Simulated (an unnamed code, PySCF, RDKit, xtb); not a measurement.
# Which structure has the formula C2H7NaSi?

Only the formula C2H7NaSi is given. Aim: find the structure of lowest free energy at 298.15 K, then its properties.

The funnel: GFN2-xTB relaxations, single points with a density functional, relaxations at B3LYP/6-31G*, harmonic vibrations, and a last energy at a higher level. All values are calculated.

4 further runs of the same task are left out: 4 set aside as unsound or not needed.

### 1 Drawing up candidates

All bonding patterns within simple valence rules are listed by program: one Lewis structure each, at most two rings and one unusual centre or charged pair. O–O, O–halogen and N–halogen bonds and N–N–N chains are not drawn. That gives 13 candidates.

```csv
label,SMILES,spin
c265,[CH2+][Na-][SiH2]C,singlet
c278,CC[SiH2][Na],singlet
c453,C[CH2][Na-][SiH2+],singlet
c476,C[SiH](C)[Na],singlet
c561,[CH3][Na-][SiH+]C,singlet
c602,CC[SiH+][NaH-],singlet
c727,[CH2+][Na-][CH2][SiH3],singlet
c734,C[CH+][Na-][SiH3],singlet
c858,[Na][CH2]C[SiH3],singlet
c892,C[C@H]([Na])[SiH3],singlet
c894,C[SiH2][CH2][Na],singlet
c895,[CH3][Na-][CH+][SiH3],singlet
c939,C[Si+](C)[NaH-],singlet
```

Candidates are built by distance geometry, with a force field where one applies, in up to four conformers (letters a to d). 9 starts with atoms placed at random are added, to find patterns that the rules miss.

### 2 Cheap relaxation of all starts

All 24 starts are relaxed the same way. One of them, c278a (enumerated, embedded by distance geometry and UFF), in full:

Input file start.xyz:

```xyz
11
c278a
C      0.701606    -0.712904    -0.150571
C      1.066767     0.693180     0.249884
Na     0.301792     4.222501     1.157107
Si    -0.474199     1.728656     0.418070
H      0.012871    -1.183440     0.614982
H      1.574681    -1.342296    -0.223013
H      0.172709    -0.724528    -1.124661
H      1.751309     1.149075    -0.493278
H      1.614438     0.692133     1.260830
H     -1.110762     1.845118    -0.866750
H     -1.352704     1.251380     1.435663
```

On the command line:

```sh
$ xtb start.xyz --gfn 2 --opt
```

The program printed, cut to the lines that bear on the results:

```text
* xtb version 6.7.1
[...]
          :  # basis functions                  29          :
[...]
          :  # electrons                        20          :
[...]
          :  Hamiltonian                  GFN2-xTB          :
[...]
          :  net charge                          0          :
          :  unpaired electrons                  0          :
[...]
   *** convergence criteria satisfied after 15 iterations ***
[...]
   *** GEOMETRY OPTIMIZATION CONVERGED AFTER 13 ITERATIONS ***
[...]
   *** convergence criteria satisfied after 3 iterations ***
[...]
         ::                     SUMMARY                     ::
         :::::::::::::::::::::::::::::::::::::::::::::::::::::
         :: total energy              -9.760944445472 Eh    ::
         :: gradient norm              0.000487430524 Eh/a0 ::
         :: HOMO-LUMO gap              1.915758083604 eV    ::
         ::.................................................::
         :: SCC energy                -9.887404756393 Eh    ::
         :: -> isotropic ES            0.029750071621 Eh    ::
         :: -> anisotropic ES          0.001524713713 Eh    ::
         :: -> anisotropic XC          0.001393910437 Eh    ::
         :: -> dispersion             -0.006049428287 Eh    ::
         :: repulsion energy           0.126460310921 Eh    ::
         :: add. restraining           0.000000000000 Eh    ::
         :: total charge               0.000000000000 e     ::
         :::::::::::::::::::::::::::::::::::::::::::::::::::::
[...]
        10        2.0000           -0.2881259              -7.8403 (HOMO)
        11                         -0.2177231              -5.9245 (LUMO)
[...]
          | TOTAL ENERGY               -9.760944445472 Eh   |
          | GRADIENT NORM               0.000487430524 Eh/α |
          | HOMO-LUMO GAP               1.915758083604 eV   |
           -------------------------------------------------
[...]
```

### 3 What the search left

24 of the 24 relaxations converged; 2 ended on a minimum already found. 22 distinct structures remain:

```csv
label,start,SMILES after,spin,energy (kcal/mol),note
c278a,drawn,CC[SiH2][Na],singlet,0.0,
c476a,drawn,C[SiH](C)[Na],singlet,1.7,
c602b,drawn,[CH3][CH2][SiH][NaH] ‡,singlet,2.7,
c939a,drawn,[CH3][Si]([CH3])[NaH] ‡,singlet,3.3,
c602a,drawn,[CH3][CH2][SiH][NaH] ‡,singlet,3.5,
c420,random,[CH3][CH]([NaH])[SiH2] ‡,singlet,11.7,
c894a,drawn,[CH3][SiH2][CH2][Na] ‡,singlet,13.8,
c892a,drawn,C[C@H]([Na])[SiH3],singlet,14.2,
c858b,drawn,[Na][CH2]C[SiH3],singlet,19.1,
c858a,drawn,[Na][CH2]C[SiH3],singlet,20.8,
c472,random,[CH2]1[NaH][Si]1.[CH4] ‡,singlet,26.5,fell apart
c351,random,[H]1[NaH][Si]2[CH2][CH]12.[H][H] ‡,singlet,42.1,fell apart
c561a,drawn,[CH3][Na][SiH][CH3] ‡,singlet,49.5,
c453a,drawn,[CH3][CH2][Na][SiH2] ‡,singlet,49.6,
c952,random,[CH2][SiH][CH2][Na].[H][H] ‡,singlet,75.4,fell apart
c734a,drawn,[CH3][CH][Na][SiH3] ‡,singlet,80.2,
c265a,drawn,[CH2][Na][SiH2][CH3] ‡,singlet,93.6,
c895a,drawn,[CH3][Na][CH][SiH3] ‡,singlet,103.7,
c727a,drawn,[CH2][Na][CH2][SiH3] ‡,singlet,107.5,
c009,random,[CH2][C][Na][SiH3].[H][H] ‡,singlet,109.3,fell apart
c119,random,[H][H].[H][H].[NaH][C][C][SiH2] ‡,singlet,113.0,fell apart
c882,random,[H]1[C]2[CH][SiH][Na]12.[H][H].[H][H] ‡,singlet,122.0,fell apart
```

‡ marks the bonded skeleton alone, with all bonds drawn single: no Lewis structure was assigned that passes a check against the bond lengths.

### 4 Screening with a density functional

A choice of the minima (the low ones first, few conformers of a pattern, up to a cap) and the lowest that fell apart get a single point at r2SCAN-D4/def2-SVP on the tight-binding geometry, and one at HF/STO-3G for comparison. The lowest singlets are also tried as triplets at the same geometry (label ending in t). The first, c278a:

Input file input.yaml:

```yaml
crystal:
  periodic: [false, false, false]
  atoms:
    - {symbol: C, position_ang: [0.691216, -0.691656, -0.133825]}
    - {symbol: C, position_ang: [1.039540, 0.730742, 0.275749]}
    - {symbol: Na, position_ang: [0.507614, 4.293931, 1.187754]}
    - {symbol: Si, position_ang: [-0.501537, 1.852881, 0.434986]}
    - {symbol: H, position_ang: [0.028417, -1.144310, 0.601920]}
    - {symbol: H, position_ang: [1.581182, -1.318262, -0.221141]}
    - {symbol: H, position_ang: [0.179946, -0.692829, -1.095315]}
    - {symbol: H, position_ang: [1.730741, 1.153669, -0.459750]}
    - {symbol: H, position_ang: [1.579351, 0.704900, 1.227039]}
    - {symbol: H, position_ang: [-1.186999, 1.660782, -0.867750]}
    - {symbol: H, position_ang: [-1.390962, 1.069028, 1.328597]}
basis:
  gaussian: {orbitals: def2-SVP}
hamiltonian: {xc: r2scan, dispersion: d4}
scf: {lower_state_search: off}
```

On the command line:

```sh
$ dft run input.yaml --threads 1 --pin off --max-ram 2610MiB --events-out events.jsonl --progress --plain --runs-dir runs
```

The program printed, cut to the lines that bear on the results:

```text
Warning: RAYON_NUM_THREADS=1 ignored (pool sized by the plan → 1); use --threads N
Functional definition: r2SCAN
  name "r2SCAN"
[...]
1093 factors; their error is unknown
[...]
mean field -14472.94911374 eV, -531.8710698127 hartree, gradient 4.1e-6 eV, S^2 0.000000; 0 other end points of the search recorded, 0 dependent functions left out
reference -14472.94913007 eV, -531.8710704129 hartree; 22, 22 occupied and 74, 74 virtual orbitals, 1093 factors
Total energy: -14473.00233626 eV, -531.8730257041 hartree
Checks for a lower state left out: stability, starts, cluster_reference, orbital_swaps, neighbouring_geometries, increment
```

Run time: 4.5 s. Hardware: 1 thread of Arm Neoverse V2, shared host.

Relative energies in kcal/mol, each column from its lowest structure that stays in one piece:

```csv
label,SMILES,spin,GFN2-xTB,HF/STO-3G,r2SCAN-D4/def2-SVP
c476a,C[SiH](C)[Na],singlet,1.7,0.0,0.0
c894a,[CH3][SiH2][CH2][Na] ‡,singlet,13.8,11.9,6.8
c278a,CC[SiH2][Na],singlet,0.0,10.9,7.4
c892a,C[C@H]([Na])[SiH3],singlet,14.2,26.6,21.1
c858a,[Na][CH2]C[SiH3],singlet,20.8,27.0,27.7
c858b,[Na][CH2]C[SiH3],singlet,19.1,26.5,28.8
c476at,C[SiH](C)[Na],triplet,–,–,47.8
c278at,CC[SiH2][Na],triplet,–,–,58.8
c894at,[CH3][SiH2][CH2][Na] ‡,triplet,–,–,60.7
c939a,[CH3][Si]([CH3])[NaH] ‡,singlet,3.3,78.2,64.1
c420,[CH3][CH]([NaH])[SiH2] ‡,singlet,11.7,124.3,72.2
c602b,[CH3][CH2][SiH][NaH] ‡,singlet,2.7,98.2,80.5
c602a,[CH3][CH2][SiH][NaH] ‡,singlet,3.5,103.4,83.1
c472,[CH2]1[NaH][Si]1.[CH4] ‡,singlet,26.5,144.0,97.0
```

‡ marks the bonded skeleton alone, with all bonds drawn single: no Lewis structure was assigned that passes a check against the bond lengths.

### 5 Relaxing the best candidates

3 candidates are relaxed at B3LYP/6-31G* (chosen among the lowest in one piece). The first, c476a:

Input file input.yaml:

```yaml
crystal:
  periodic: [false, false, false]
  atoms:
    - symbol: C
      position_ang: [-0.128837, -2.853803, 0.433313]
    - symbol: C
      position_ang: [-1.053719, 0.016753, 0.554711]
    - symbol: Na
      position_ang: [2.712820, -0.384315, 1.292763]
    - symbol: Si
      position_ang: [0.400203, -1.077056, -0.033670]
    - symbol: H
      position_ang: [-1.093885, -3.117115, 0.004053]
    - symbol: H
      position_ang: [-0.207993, -2.977527, 1.511930]
    - symbol: H
      position_ang: [0.596863, -3.579736, 0.073823]
    - symbol: H
      position_ang: [0.214775, -1.073576, -1.519852]
    - symbol: H
      position_ang: [-0.894553, 1.054604, 0.271063]
    - symbol: H
      position_ang: [-1.164421, -0.012558, 1.637330]
    - symbol: H
      position_ang: [-2.001129, -0.298934, 0.121934]
basis:
  gaussian:
    orbitals: 6-31G_st_-spherical.json
scf:
  lower_state_search: "off"
relax:
  f_tol: 0.003
hamiltonian:
  xc: {name: B3LYP}
```

The basis set 6-31G* is read from a file made from the Basis Set Exchange's data (not shown).

On the command line:

```sh
$ dft run input.yaml --threads 1 --pin off --max-ram 2610MiB --events-out events.jsonl --progress --plain --runs-dir runs
```

The program printed:

```text
Warning: RAYON_NUM_THREADS=1 ignored (pool sized by the plan → 1); use --threads N
The last accepted step is kept in runs//last_step.txt (removed where the run ends without a failure and the disk answers)
Functional definition: B3LYP
  name "B3LYP"
  parameter a0 = 0.2
  parameter ax = 0.72
  parameter ac = 0.81
  exchange = (1 - a0 - ax)*slater_x + ax*b88_x + a0*exact_x
  correlation = (1 - ac)*vwn_rpa_c + ac*lyp_c
these checks for a lower state are left out or cut short: stability, starts, cluster_reference, orbital_swaps, neighbouring_geometries, increment
900 factors; integrals over basis functions are off by at most 7.1e-4 eV
mean field evaluation 1: about -14472.3012 eV, gradient 6.1e1 eV
mean field evaluation 2: about -14453.1131 eV, gradient 9.1e1 eV
mean field evaluation 4: about -14482.0295 eV, gradient 5.7e0 eV
mean field evaluation 8: about -14482.1668 eV, gradient 5.2e-2 eV
mean field evaluation 16: about -14482.1668 eV, gradient 6.3e-6 eV
mean field -14482.16678293 eV, -532.2098129076 hartree, gradient 7.7e-7 eV, S^2 0.000000; 0 other end points of the search recorded, 0 dependent functions left out
the calculation of the forces begins
reference -14482.16707750 eV, -532.2098237327 hartree; 22, 22 occupied and 56, 56 virtual orbitals, 900 factors
relax step   1: F+E_penalty+E_count = -14482.16678293 eV  Δ(F+E_penalty+E_count) = +0.000e0 eV  max|allowed force component| = 3.365e-1 eV/Å  Δτ_max = 0.0000 Å  (15 SCF iters, accepted)
these checks for a lower state are left out or cut short: stability, starts, cluster_reference, orbital_swaps, neighbouring_geometries, increment
900 factors; integrals over basis functions are off by at most 7.7e-4 eV
mean field -14482.21471638 eV, -532.2115744294 hartree, gradient 2.7e-6 eV, S^2 0.000000; 0 other end points of the search recorded, 0 dependent functions left out
the calculation of the forces begins
reference -14482.21501134 eV, -532.2115852687 hartree; 22, 22 occupied and 56, 56 virtual orbitals, 900 factors
relax step   2: F+E_penalty+E_count = -14482.21471638 eV  Δ(F+E_penalty+E_count) = -4.793e-2 eV  max|allowed force component| = 1.326e-1 eV/Å  Δτ_max = 0.1244 Å  (19 SCF iters, accepted)
these checks for a lower state are left out or cut short: stability, starts, cluster_reference, orbital_swaps, neighbouring_geometries, increment
900 factors; integrals over basis functions are off by at most 7.7e-4 eV
mean field evaluation 32: about -14482.2279 eV, gradient 2.8e-6 eV
mean field -14482.22794582 eV, -532.2120606021 hartree, gradient 2.8e-6 eV, S^2 0.000000; 0 other end points of the search recorded, 0 dependent functions left out
the calculation of the forces begins
reference -14482.22824061 eV, -532.2120714357 hartree; 22, 22 occupied and 56, 56 virtual orbitals, 900 factors
relax step   3: F+E_penalty+E_count = -14482.22794582 eV  Δ(F+E_penalty+E_count) = -1.323e-2 eV  max|allowed force component| = 7.815e-2 eV/Å  Δτ_max = 0.1177 Å  (18 SCF iters, accepted)
[... 5 lines left out ...]
relax step   4: F+E_penalty+E_count = -14482.22923658 eV  Δ(F+E_penalty+E_count) = -1.291e-3 eV  max|allowed force component| = 1.810e-2 eV/Å  Δτ_max = 0.0347 Å  (19 SCF iters, accepted)
[... 5 lines left out ...]
relax step   5: F+E_penalty+E_count = -14482.22943723 eV  Δ(F+E_penalty+E_count) = -2.007e-4 eV  max|allowed force component| = 7.146e-3 eV/Å  Δτ_max = 0.0116 Å  (12 SCF iters, accepted)
[... 5 lines left out ...]
relax step   6: F+E_penalty+E_count = -14482.22945103 eV  Δ(F+E_penalty+E_count) = -1.380e-5 eV  max|allowed force component| = 4.783e-3 eV/Å  Δτ_max = 0.0033 Å  (12 SCF iters, accepted)
these checks for a lower state are left out or cut short: stability, starts, cluster_reference, orbital_swaps, neighbouring_geometries, increment
900 factors; integrals over basis functions are off by at most 7.6e-4 eV
mean field -14482.22945377 eV, -532.2121160182 hartree, gradient 1.0e-6 eV, S^2 0.000000; 0 other end points of the search recorded, 0 dependent functions left out
the calculation of the forces begins
reference -14482.22974792 eV, -532.2121268281 hartree; 22, 22 occupied and 56, 56 virtual orbitals, 900 factors
relax step   7: F+E_penalty+E_count = -14482.22945377 eV  Δ(F+E_penalty+E_count) = -2.738e-6 eV  max|allowed force component| = 1.315e-3 eV/Å  Δτ_max = 0.0014 Å  (11 SCF iters, accepted)
Total energy: -14482.22974792 eV, -532.2121268281 hartree
Atom 0 at    -0.154797    -2.893969     0.445362 Å, force     0.000004    -0.001119     0.000067 eV/Å
Atom 1 at    -1.098470     0.033450     0.569157 Å, force    -0.000646     0.000917     0.000168 eV/Å
Atom 2 at     2.856822    -0.333007     1.114370 Å, force    -0.000521    -0.000164    -0.000149 eV/Å
Atom 3 at     0.386272    -1.085314     0.071465 Å, force     0.001315     0.000392     0.000771 eV/Å
Atom 4 at    -1.121943    -3.124893    -0.021262 Å, force    -0.000185    -0.000000    -0.000160 eV/Å
Atom 5 at    -0.256149    -3.064632     1.524366 Å, force     0.000155     0.000342    -0.000022 eV/Å
Atom 6 at     0.579861    -3.614564     0.065971 Å, force     0.000106    -0.000365    -0.000185 eV/Å
Atom 7 at     0.403606    -1.015837    -1.439345 Å, force    -0.000267    -0.000082    -0.000116 eV/Å
Atom 8 at    -0.931422     1.073654     0.264217 Å, force    -0.000135     0.000367    -0.000154 eV/Å
Atom 9 at    -1.253667     0.029862     1.655227 Å, force     0.000320    -0.000182    -0.000048 eV/Å
Atom 10 at    -2.029990    -0.308012     0.097870 Å, force    -0.000146    -0.000105    -0.000170 eV/Å
Dipole moment:     0.998179     0.300716     0.497994 e Å
Checks for a lower state left out: stability, starts, cluster_reference, orbital_swaps, neighbouring_geometries, increment
```

Wall time 23 s (1 thread of Arm Neoverse V2, shared host).

Energy change by step (eV): 0.0000, -0.0479, -0.0612, -0.0625, -0.0627, -0.0627, -0.0627.

After the run. Bond lengths: C1–Si4 1.925 Å, C2–Si4 1.925 Å, Na3–Si4 2.785 Å, C1–H5 1.098 Å, C1–H6 1.097 Å, C1–H7 1.097 Å, Si4–H8 1.513 Å, C2–H9 1.097 Å, C2–H10 1.097 Å, C2–H11 1.098 Å. Some angles: C1–Si4–C2 106.2°, C1–Si4–Na3 115.5°, C2–Si4–Na3 115.5°, C1–Si4–H8 103.9°, C2–Si4–H8 103.9°, Na3–Si4–H8 110.6°, Si4–C1–H5 111.3°, Si4–C1–H6 111.3°, Si4–C1–H7 111.2°, Si4–C2–H9 111.2°.

(Part 1 of 3 ends here.)
